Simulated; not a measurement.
# Li3HO: response at fixed volumes, part 2 of 2

Aim: for Li3HO, find the volume at zero pressure and compute its response at set volumes.

DFT PBEsol, scalar-relativistic, plane waves, PAW. The cell was made up by rule, so the compound may not exist in this form.

**9. Elastic constants at 1.000 V0**

Input file input.yaml:

```yaml
crystal:
  lattice:
    - [3.691, 0.0, 0.0]
    - [0.0, 3.691, 0.0]
    - [0.0, 0.0, 3.691]
  atoms:
    - { symbol: H, position: [0.0, 0.0, 0.0] }
    - { symbol: O, position: [0.5, 0.5, 0.5] }
    - { symbol: Li, position: [0.5, 0.5, 0.0] }
    - { symbol: Li, position: [0.5, 0.0, 0.5] }
    - { symbol: Li, position: [0.0, 0.5, 0.5] }
basis:
  ecutwfc: 420
kpoints:
  mp_grid: { grid: [6, 6, 6] }
hamiltonian:
  xc: pbesol
scf:
  occupations: { method: fixed }
output:
  forces: true
  stress: true
  eigenvalues: true
elastic:
  mode: relaxed_ion
  stencil: two_point
```

Started as:

```console
$ dft run input.yaml --threads 1 --pin off --max-ram 1228MiB --backend cpu --events-out ev --progress --plain --runs-dir out
```

Output:

```text
Warning: RAYON_NUM_THREADS=1 ignored (pool sized by the plan → 1); use --threads N
Engine: dft, aarch64-unknown-linux-gnu
Pseudopotentials: kind: paw
Pseudopotential: H, paw, valence charge 1, recommended cutoff 420 eV (normal), H.paw
Pseudopotential: O, paw, valence charge 6, recommended cutoff 420 eV (normal), O.paw
Pseudopotential: Li, paw, valence charge 3, recommended cutoff 420 eV (normal), Li.paw
Functional definition: PBEsol
  exchange = pbesol_x
  correlation = pbesol_c
Crystal: 5 atoms, lattice volume = 50.284 Å³
Basis set: ecut = 420 eV, 1021 PW (Γ), exchange–correlation on 50×50×50 points (8 copies of the dense FFT grid, shifted against one another)
Bands: 13, of which v1, the nominal top of the filled ones, is band 8 counted from 1 (7 counted from 0)
Symmetry: 48 space group operations
Space group: Pm-3m (ITA 221), of the structure as read, at distance tolerance 3.7e-5 Å
k-points: 20 of 216
Non-local potential: H, projectors of the file, l = 0: 2, l = 1: 1
Non-local potential: O, projectors of the file, l = 0: 2, l = 1: 2, l = 2: 1
Non-local potential: Li, projectors of the file, l = 0: 3, l = 1: 2, l = 2: 1
PAW form: soft (Blöchl's): semilocal exchange-correlation on the pseudo side does not see the compensation charge
PAW frozen core: O, regenerated for the run's functional, and the local potential with it (the file was generated under x = pbe(κ = 0.804, μ = 0.2195149727645171), c = pbe(β = 0.06672455060314922))
PAW one-centre angular grid: H, 110 points (default); XC on 64 Gauss nodes
PAW one-centre angular grid: O, 110 points (default); XC on 64 Gauss nodes
PAW one-centre angular grid: Li, 110 points (default); XC on 64 Gauss nodes
Initial density: superposition of atomic densities (neutral atoms: chi_scale 0, normalization atom), corrected by the library's trained network
Initial wavefunctions: pseudopotential atomic-orbital guess
Functional: x = pbesol(κ = 0.804, μ = 0.12345679012345678), c = pbesol(β = 0.046)
SCF iter   1: F=—  HF=-1188.794781 eV  |F-HF|=—  |Δ(HF+E_count)|=         —  Δρ=9.36e-3  dr2=3.64e-2  ethr=1.77e-3  ⟨swp⟩=3.8  Hψ=1176  notcnv=0  defer=50
preconditioner: auto → none  [insulator: Δε(μ)=2.927 eV  Ē_g=12.261 eV  n_scr=6 (ndim 8)  ℏωp=16.6 eV  f_vac=0.000  ε∞_Penn≈2.8]
SCF iter   2: F=—  HF=-1188.784907 eV  |F-HF|=—  |Δ(HF+E_count)|=   9.87e-3  Δρ=4.93e-3  dr2=1.08e-2  ethr=2.28e-4  ⟨swp⟩=2.0  Hψ=548  notcnv=0  defer=53
SCF iter   3: F=—  HF=-1188.782252 eV  |F-HF|=—  |Δ(HF+E_count)|=   2.65e-3  Δρ=1.81e-3  dr2=1.42e-3  ethr=6.74e-5  ⟨swp⟩=2.0  Hψ=374  notcnv=0  defer=49
SCF iter   4: F=—  HF=-1188.781876 eV  |F-HF|=—  |Δ(HF+E_count)|=   3.77e-4  Δρ=5.49e-4  dr2=1.28e-4  ethr=8.88e-6  ⟨swp⟩=2.0  Hψ=346  notcnv=0  defer=47
SCF iter   5: F=—  HF=-1188.781839 eV  |F-HF|=—  |Δ(HF+E_count)|=   3.66e-5  Δρ=9.21e-5  dr2=3.66e-6  ethr=8.00e-7  ⟨swp⟩=2.9  Hψ=429  notcnv=0  defer=20
SCF iter   6: F=—  HF=-1188.781985 eV  |F-HF|=—  |Δ(HF+E_count)|=   1.46e-4  Δρ=8.87e-6  dr2=1.23e-8  ethr=2.28e-8  ⟨swp⟩=2.0  Hψ=396  notcnv=0  defer=20
SCF iter   7: F=—  HF=-1188.781986 eV  |F-HF|=—  |Δ(HF+E_count)|=   7.44e-7  Δρ=1.11e-6  dr2=3.16e-10  ethr=7.70e-11  ⟨swp⟩=2.0  Hψ=394  notcnv=0  defer=20
SCF iter   8: F=—  HF=-1188.781986 eV  |F-HF|=—  |Δ(HF+E_count)|=  3.13e-10  Δρ=1.00e-7  dr2=4.48e-12  ethr=1.98e-12  ⟨swp⟩=2.0  Hψ=321  notcnv=0  defer=20
SCF iter   9: F=-1188.781986 eV  HF=-1188.781986 eV  |F-HF|=4.55e-13  |Δ(HF+E_count)|=  6.82e-13  Δρ=1.26e-8  dr2=3.45e-14  ethr=1.00e-12  ⟨swp⟩=6.8  Hψ=1223  notcnv=0
SCF 1 converged in 9 iterations: F = -1188.781986 eV  dr2 = 3.45e-14
Crystal: 5 atoms, lattice volume = 50.184 Å³
Basis set: ecut = 420 eV, 997 PW (Γ), exchange–correlation on 50×50×50 points (8 copies of the dense FFT grid, shifted against one another)
Symmetry: 16 space group operations
k-points: 40 of 216
Initial density: handed on by an earlier stage of this run
Initial wavefunctions: those handed on with the density
iter 1 solved again at ethr=1.43e-7 eV; its pass at ethr=3.10e-3 eV (dr2=2.28e-5 eV) is discarded
SCF iter   1: F=—  HF=-1188.781641 eV  |F-HF|=—  |Δ(HF+E_count)|=         —  Δρ=2.24e-4  dr2=2.45e-5  ethr=1.43e-7  ⟨swp⟩=2.0  Hψ=2812  notcnv=0  defer=46
preconditioner: auto → none  [insulator: Δε(μ)=3.064 eV  Ē_g=12.347 eV  n_scr=6 (ndim 8)  ℏωp=16.6 eV  f_vac=0.000  ε∞_Penn≈2.8]
SCF iter   2: F=—  HF=-1188.781788 eV  |F-HF|=—  |Δ(HF+E_count)|=   1.47e-4  Δρ=1.86e-4  dr2=1.35e-5  ethr=1.43e-7  ⟨swp⟩=2.0  Hψ=672  notcnv=0  defer=40
SCF iter   3: F=—  HF=-1188.781785 eV  |F-HF|=—  |Δ(HF+E_count)|=   3.01e-6  Δρ=4.98e-5  dr2=9.61e-7  ethr=8.45e-8  ⟨swp⟩=2.0  Hψ=620  notcnv=0  defer=40
SCF iter   4: F=—  HF=-1188.781784 eV  |F-HF|=—  |Δ(HF+E_count)|=   8.49e-7  Δρ=6.91e-6  dr2=1.70e-8  ethr=6.00e-9  ⟨swp⟩=2.6  Hψ=716  notcnv=0  defer=40
SCF iter   5: F=—  HF=-1188.781784 eV  |F-HF|=—  |Δ(HF+E_count)|=   1.13e-8  Δρ=1.10e-6  dr2=4.02e-10  ethr=1.06e-10  ⟨swp⟩=2.3  Hψ=692  notcnv=0  defer=40
SCF iter   6: F=—  HF=-1188.781784 eV  |F-HF|=—  |Δ(HF+E_count)|=  1.59e-10  Δρ=2.32e-7  dr2=1.57e-11  ethr=2.51e-12  ⟨swp⟩=2.1  Hψ=643  notcnv=0  defer=40
SCF iter   7: F=—  HF=-1188.781784 eV  |F-HF|=—  |Δ(HF+E_count)|=  6.82e-13  Δρ=3.20e-8  dr2=2.11e-13  ethr=9.84e-14 (applied; sched 1.00e-12)  ⟨swp⟩=2.0  Hψ=652  notcnv=0  defer=40
SCF iter   8: F=-1188.781784 eV  HF=-1188.781784 eV  |F-HF|=4.55e-13  |Δ(HF+E_count)|=  4.55e-13  Δρ=3.22e-9  dr2=1.80e-15  ethr=1.00e-12  ⟨swp⟩=3.0  Hψ=1321  notcnv=0
SCF 2 converged in 8 iterations: F = -1188.781784 eV  dr2 = 1.80e-15
Crystal: 5 atoms, lattice volume = 50.385 Å³
iter 1 solved again at ethr=1.47e-10 eV; its pass at ethr=3.10e-3 eV (dr2=2.35e-8 eV) is discarded
SCF iter   1: F=—  HF=-1188.781998 eV  |F-HF|=—  |Δ(HF+E_count)|=         —  Δρ=2.63e-5  dr2=2.45e-8  ethr=1.47e-10  ⟨swp⟩=2.4  Hψ=2825  notcnv=0  defer=40
preconditioner: auto → none  [insulator: Δε(μ)=3.063 eV  Ē_g=12.320 eV  n_scr=6 (ndim 8)  ℏωp=16.5 eV  f_vac=0.000  ε∞_Penn≈2.8]
SCF iter   2: F=—  HF=-1188.782148 eV  |F-HF|=—  |Δ(HF+E_count)|=   1.51e-4  Δρ=1.72e-5  dr2=5.22e-8  ethr=1.47e-10  ⟨swp⟩=3.0  Hψ=1105  notcnv=0  defer=40
SCF iter   3: F=—  HF=-1188.782148 eV  |F-HF|=—  |Δ(HF+E_count)|=   1.06e-7  Δρ=9.90e-6  dr2=2.68e-9  ethr=1.47e-10  ⟨swp⟩=2.0  Hψ=672  notcnv=0  defer=40
SCF iter   4: F=—  HF=-1188.782148 eV  |F-HF|=—  |Δ(HF+E_count)|=   1.41e-7  Δρ=3.11e-6  dr2=2.45e-10  ethr=1.67e-11  ⟨swp⟩=2.5  Hψ=766  notcnv=0  defer=40
SCF iter   5: F=—  HF=-1188.782148 eV  |F-HF|=—  |Δ(HF+E_count)|=   1.58e-8  Δρ=2.89e-7  dr2=1.32e-11  ethr=1.53e-12  ⟨swp⟩=2.5  Hψ=746  notcnv=0  defer=40
SCF iter   6: F=—  HF=-1188.782148 eV  |F-HF|=—  |Δ(HF+E_count)|=  8.69e-11  Δρ=6.42e-8  dr2=9.50e-13  ethr=8.24e-14 (applied; sched 1.00e-12)  ⟨swp⟩=2.5  Hψ=634  notcnv=0  defer=40
SCF iter   7: F=-1188.782148 eV  HF=-1188.782148 eV  |F-HF|=2.27e-13  |Δ(HF+E_count)|=  9.09e-13  Δρ=1.33e-8  dr2=4.31e-14  ethr=1.00e-12  ⟨swp⟩=2.4  Hψ=1717  notcnv=0
SCF 3 converged in 7 iterations: F = -1188.782148 eV  dr2 = 4.31e-14
Basis set: ecut = 420 eV, 1013 PW (Γ), exchange–correlation on 50×50×50 points (8 copies of the dense FFT grid, shifted against one another)
Symmetry: 8 space group operations
k-points: 52 of 216
iter 1 solved again at ethr=8.53e-9 eV; its pass at ethr=3.10e-3 eV (dr2=1.36e-6 eV) is discarded
SCF iter   1: F=—  HF=-1188.781861 eV  |F-HF|=—  |Δ(HF+E_count)|=         —  Δρ=5.47e-5  dr2=9.83e-7  ethr=8.53e-9  ⟨swp⟩=2.0  Hψ=3657  notcnv=0  defer=54
preconditioner: auto → none  [insulator: Δε(μ)=3.056 eV  Ē_g=12.332 eV  n_scr=6 (ndim 8)  ℏωp=16.6 eV  f_vac=0.000  ε∞_Penn≈2.8]
SCF iter   2: F=—  HF=-1188.782011 eV  |F-HF|=—  |Δ(HF+E_count)|=   1.50e-4  Δρ=3.13e-5  dr2=3.28e-7  ethr=6.15e-9  ⟨swp⟩=2.0  Hψ=1032  notcnv=0  defer=54
SCF iter   3: F=—  HF=-1188.782011 eV  |F-HF|=—  |Δ(HF+E_count)|=   2.88e-7  Δρ=3.87e-5  dr2=6.60e-7  ethr=2.05e-9  ⟨swp⟩=2.0  Hψ=876  notcnv=0  defer=54
SCF iter   4: F=—  HF=-1188.782011 eV  |F-HF|=—  |Δ(HF+E_count)|=   1.52e-7  Δρ=3.77e-6  dr2=5.50e-9  ethr=2.05e-9  ⟨swp⟩=2.0  Hψ=874  notcnv=0  defer=54
SCF iter   5: F=—  HF=-1188.782011 eV  |F-HF|=—  |Δ(HF+E_count)|=   1.27e-9  Δρ=5.80e-7  dr2=9.20e-11  ethr=3.44e-11  ⟨swp⟩=2.1  Hψ=809  notcnv=0  defer=54
SCF iter   6: F=—  HF=-1188.782011 eV  |F-HF|=—  |Δ(HF+E_count)|=  1.30e-11  Δρ=1.17e-7  dr2=2.60e-12  ethr=5.75e-13 (applied; sched 1.00e-12)  ⟨swp⟩=2.1  Hψ=839  notcnv=0  defer=54
SCF iter   7: F=-1188.782011 eV  HF=-1188.782011 eV  |F-HF|=0.00e0  |Δ(HF+E_count)|=  3.41e-12  Δρ=1.62e-8  dr2=4.86e-14  ethr=1.00e-12  ⟨swp⟩=2.7  Hψ=2231  notcnv=0
SCF 4 converged in 7 iterations: F = -1188.782011 eV  dr2 = 4.86e-14
iter 1 solved again at ethr=1.83e-10 eV; its pass at ethr=3.10e-3 eV (dr2=2.93e-8 eV) is discarded
SCF iter   1: F=—  HF=-1188.781861 eV  |F-HF|=—  |Δ(HF+E_count)|=         —  Δρ=1.95e-5  dr2=3.16e-8  ethr=1.83e-10  ⟨swp⟩=2.1  Hψ=3630  notcnv=0  defer=53
SCF iter   2: F=—  HF=-1188.782011 eV  |F-HF|=—  |Δ(HF+E_count)|=   1.50e-4  Δρ=1.62e-5  dr2=7.17e-8  ethr=1.83e-10  ⟨swp⟩=3.0  Hψ=1436  notcnv=0  defer=53
SCF iter   3: F=—  HF=-1188.782011 eV  |F-HF|=—  |Δ(HF+E_count)|=   3.77e-8  Δρ=7.90e-6  dr2=4.87e-9  ethr=1.83e-10  ⟨swp⟩=2.0  Hψ=869  notcnv=0  defer=53
SCF iter   4: F=—  HF=-1188.782011 eV  |F-HF|=—  |Δ(HF+E_count)|=   8.10e-8  Δρ=2.22e-6  dr2=3.83e-10  ethr=3.04e-11  ⟨swp⟩=2.6  Hψ=898  notcnv=0  defer=53
SCF iter   5: F=—  HF=-1188.782011 eV  |F-HF|=—  |Δ(HF+E_count)|=   7.15e-9  Δρ=2.68e-7  dr2=1.44e-11  ethr=2.39e-12  ⟨swp⟩=2.2  Hψ=854  notcnv=0  defer=53
SCF iter   6: F=—  HF=-1188.782011 eV  |F-HF|=—  |Δ(HF+E_count)|=  5.12e-11  Δρ=8.22e-8  dr2=1.38e-12  ethr=8.97e-14 (applied; sched 1.00e-12)  ⟨swp⟩=2.2  Hψ=784  notcnv=0  defer=53
SCF iter   7: F=—  HF=-1188.782011 eV  |F-HF|=—  |Δ(HF+E_count)|=  2.05e-12  Δρ=3.14e-8  dr2=2.53e-13  ethr=8.61e-15 (applied; sched 1.00e-12)  ⟨swp⟩=2.1  Hψ=856  notcnv=0  defer=53
SCF iter   8: F=-1188.782011 eV  HF=-1188.782011 eV  |F-HF|=0.00e0  |Δ(HF+E_count)|=  4.55e-13  Δρ=1.45e-8  dr2=5.41e-14  ethr=1.00e-12  ⟨swp⟩=3.0  Hψ=1709  notcnv=0
SCF 5 converged in 8 iterations: F = -1188.782011 eV  dr2 = 5.41e-14
SCF converged after 9 iterations
Free energy (F): -1188.781986 eV
Harris-Foulkes:  -1188.781986 eV  (|F-HF|=4.55e-13)
Internal energy: -1188.781986 eV  (E = F + TS)
E sigma→0 (E₀):  -1188.781986 eV
Fermi energy:    1.386077 eV
--- Per-component energies (eV) ---
  E_band       = -286.767165
  E_kinetic    = 256.601389
  E_local      = -914.360674  (includes V_loc(G=0)·N_el)
  E_nonlocal   = -49.270886
  E_hartree    = 319.934261
  E_xc         = -114.834883
  E_vxc        = -148.054701  (∫ρ·V_xc dr)
  E_paw        = -211.881994  (= ΣΔE_a)
  E_vpaw       = -71.552265  (= ΣTr[D̂ρ^β])
  E_aug_tail   = 0.001447  (compensation charges beyond the density's cutoff)
  E_ewald      = -475.005934
  E_core_change = 0.035288  (= ΣΔE_core)
  E_smearing   = -0.000000  (= −TS)
  E_closure    = 0.000000  (closes the sum)
  Σ components = -1188.781986   (vs F -1188.781986, Δ=0.00e0)
--- Forces (eV/Å), atoms counted from 1 ---
  atom   1  H     -0.00000000     0.00000000     0.00000000
  atom   2  O      0.00000000     0.00000000     0.00000000
  atom   3  Li    -0.00000000     0.00000000    -0.00000000
  atom   4  Li     0.00000000    -0.00000000    -0.00000000
  atom   5  Li     0.00000000     0.00000000     0.00000000
  max |Σ_I F_I| component: 8.63e-30 eV/Å
--- Stress (GPa, compression-positive) ---
        0.291472       0.000000       0.000000
       -0.000000       0.291472       0.000000
        0.000000      -0.000000       0.291472
  P = ⅓ Tr σ = 0.2915 GPa (2.915 kbar)
--- Band table (eV; the first three rows and the last of 20) ---
  k-point 0: bands = ["-42.0463", "-41.9185", "-41.9185", "-14.6141", "-1.2162", "-1.2162", "-1.2162", "-1.1261", "9.7865", "9.7865", "9.7865", "9.9110", "11.2035"]
  k-point 1: bands = ["-42.0385", "-41.9256", "-41.9184", "-14.6424", "-1.8171", "-1.1628", "-1.1628", "-0.2319", "7.8638", "9.7579", "9.7579", "10.2969", "10.8975"]
  k-point 2: bands = ["-42.0186", "-41.9441", "-41.9181", "-14.6984", "-2.1603", "-1.0526", "-1.0526", "0.8154", "6.0720", "9.6346", "9.6346", "10.4093", "10.5643"]
  k-point 19: bands = ["-41.9575", "-41.9575", "-41.9575", "-14.9692", "-0.3811", "-0.3811", "-0.3811", "1.1283", "4.4514", "4.4514", "4.4514", "13.1055", "13.1055"]
--- Elastic constants: 2 strain directions × 2 members + reference (group order 48) ---
  dense FFT box of the reference and of every strained cell: 25×25×25
  strains applied: 11, 23; error gains: componentwise 1.00 (the most a stress slope's error grows in a printed constant), spectral 1.73 (1 for all six strains in a standard setting)
  C = ∂σ_k/∂η_j (tension-positive GPa; Voigt order 11 22 33 23 13 12):
       120.345     21.079     21.079     -0.000     -0.000     -0.000
        21.079    120.345     21.079     -0.000     -0.000     -0.000
        21.079     21.079    120.345     -0.000     -0.000     -0.000
        -0.000     -0.000     -0.000     36.269      0.000      0.000
         0.000      0.000     -0.000      0.000     36.269      0.000
        -0.000     -0.000      0.000      0.000      0.000     36.269
  reference stress σ⁰ (GPa):     -0.291     -0.291     -0.291      0.000     -0.000      0.000
  C* (energy form; C + prestress term) asymmetry max|C*_kj − C*_jk| = 3.553e-15 GPa — a small one proves nothing (zero by symmetry where the batch's group is 432, −43m or m−3m); a large one is finite-difference/SCF noise where every solve meets its electron count
  moduli (Voigt/Reuss/Hill, GPa): K = 54.17/54.17/54.17   G = 41.61/40.65/41.13   E = 98.47   ν = 0.197
  mechanically stable: yes (min eigenvalue of sym C = 36.27 GPa)
  strain η (Voigt 11):  stress-route row diagonal C_11 = 120.34 GPa, energy-path curvature d²(F+E_count+ΔE)/dδ²/Ω₀ = 120.06 GPa
         δ    σ_11 (GPa)             F (eV)   n_scf  n_hpsi   n_pw
    -2.000e-3      -0.5348       -1188.7817842       8    8688   1000   relax 0 steps, max|allowed force component| 1.05e-29 eV/Å
     2.000e-3      -0.0534       -1188.7821484       7    9023   1021   relax 0 steps, max|allowed force component| 1.17e-29 eV/Å
  strain η (Voigt 23):  stress-route row diagonal C_44 = 36.27 GPa, energy-path curvature d²(F+E_count+ΔE)/dδ²/Ω₀ = 37.10 GPa
         δ    σ_23 (GPa)             F (eV)   n_scf  n_hpsi   n_pw
    -2.000e-3      -0.0725       -1188.7820107       7   11046   1013   relax 0 steps, max|allowed force component| 6.27e-30 eV/Å
     2.000e-3       0.0725       -1188.7820107       8   11762   1013   relax 0 steps, max|allowed force component| 5.00e-30 eV/Å
```

Run time: 8.9 s. Hardware: 1 thread of Arm Neoverse V2, shared host; peak memory 0.31 GiB.

What follows for a polycrystal (Hill averages; density 1.249 g/cm³):

| quantity | value |
| --- | --- |
| bulk modulus B | 54.2 GPa |
| shear modulus G | 41.1 GPa |
| B/G | 1.32 |
| universal anisotropy index | 0.12 |
| sound speeds v_l, v_t | 9342, 5738 m/s |
| Debye temperature Θ | 873 K |

Young's modulus by Cartesian direction:

| direction | E (GPa) |
| --- | --- |
| (1, 0, 0) | 114 |
| (0, 1, 0) | 114 |
| (0, 0, 1) | 114 |
| (1, 1, 0) | 94 |
| (1, 0, 1) | 94 |
| (0, 1, 1) | 94 |
| (1, 1, 1) | 89 |

**10. Outcome**

What follows sums up all 2 parts.

| quantity | value |
| --- | --- |
| reference volume V0, last point of the coarse search | 10.06 Å³/atom at 0.3 GPa |
| pressure, gap at 1.000 V0 | 0.3 GPa, 3.07 eV |
| C11, C12, C44 (relaxed-ion) | 120, 21, 36 GPa |
| B, G, E (Hill) (relaxed-ion) | 54, 41, 98 GPa |
| Poisson ratio (relaxed-ion) | 0.20 |
| Debye temperature | 873 K |
| step 7, run with occupations.method fixed, width left out (against step 6) | converged, 7 SCF cycles |

In words: The tensor is positive definite (least eigenvalue 36 GPa), so the crystal resists every homogeneous strain. B/G = 1.32 lies under 1.75, which by Pugh's rule of thumb suggests brittle behaviour; Young's modulus ranges from about 89 to 114 GPa with direction.

These are semilocal Kohn-Sham gaps, which aren't the measured quantity. Such gaps usually fall short of the measured ones.
